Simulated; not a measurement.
# Cs2Pt: the cost of one run

Method: DFT PBE, scalar-relativistic, plane waves, PAW.

### 1 The system as given

The structure is tetragonal, space group I4/mmm (No. 139). Conventional cell: a = 4.521 Å, b = 4.521 Å, c = 11.091 Å, α = 90.00°, β = 90.00°, γ = 90.00°. Cs (site symmetry 4mm) is surrounded by 5 Cs at 3.66 to 3.71 Å and 5 Pt at 3.68 to 3.72 Å. Pt (site symmetry 4/mmm) has 10 Cs at 3.68 to 3.72 Å as nearest neighbours.

Coordinates:

```xyz
3
Lattice="-2.2607 2.2607 5.5457 2.2607 -2.2607 5.5457 2.2607 2.2607 -5.5457" Properties=species:S:1:pos:R:3 pbc="T T T"
Cs    0.0000    0.0000    7.3758
Cs    0.0000    0.0000    3.7156
Pt    0.0000    0.0000    0.0000
```

This is candidate A: MoSi2 (C11b) type (I4/mmm, No. 139).

(A quick probe on a coarse mesh, which set the mesh and smearing, is not shown.)

### 3 A loose first relaxation (candidate A)

input.yaml

```yaml
crystal:
  lattice:
    - [-2.2606841887, 2.2606841887, 5.5457409004]
    - [2.2606841887, -2.2606841887, 5.5457409004]
    - [2.2606841887, 2.2606841887, -5.5457409004]
  atoms:
    - { symbol: Cs, position: [0.665, 0.665, 0.0] }
    - { symbol: Cs, position: [0.335, 0.335, 0.0] }
    - { symbol: Pt, position: [0.0, 0.0, 0.0] }
basis:
  ecutwfc: 420
kpoints:
  mp_grid: { grid: [6, 6, 6] }
hamiltonian:
  xc: pbe
scf:
  occupations: { method: gaussian, width: 0.1 }
  lower_state_search: "off"
output:
  forces: true
  stress: true
  eigenvalues: true
relax:
  adjacent_minimum: "off"
  f_tol: 0.04
  max_steps: 70
  cell: { stress_tol: 0.4 }
```

The run is started by

```bash
$ dft run input.yaml --threads 1 --pin off --max-ram 2560MiB --backend cpu --events-out ev --progress --plain --runs-dir out
```

Q: Estimate wall time and peak memory on 1 thread of Intel Xeon Platinum 8488C (Sapphire Rapids), shared host.

About 39 s, with a peak of 0.44 GiB.
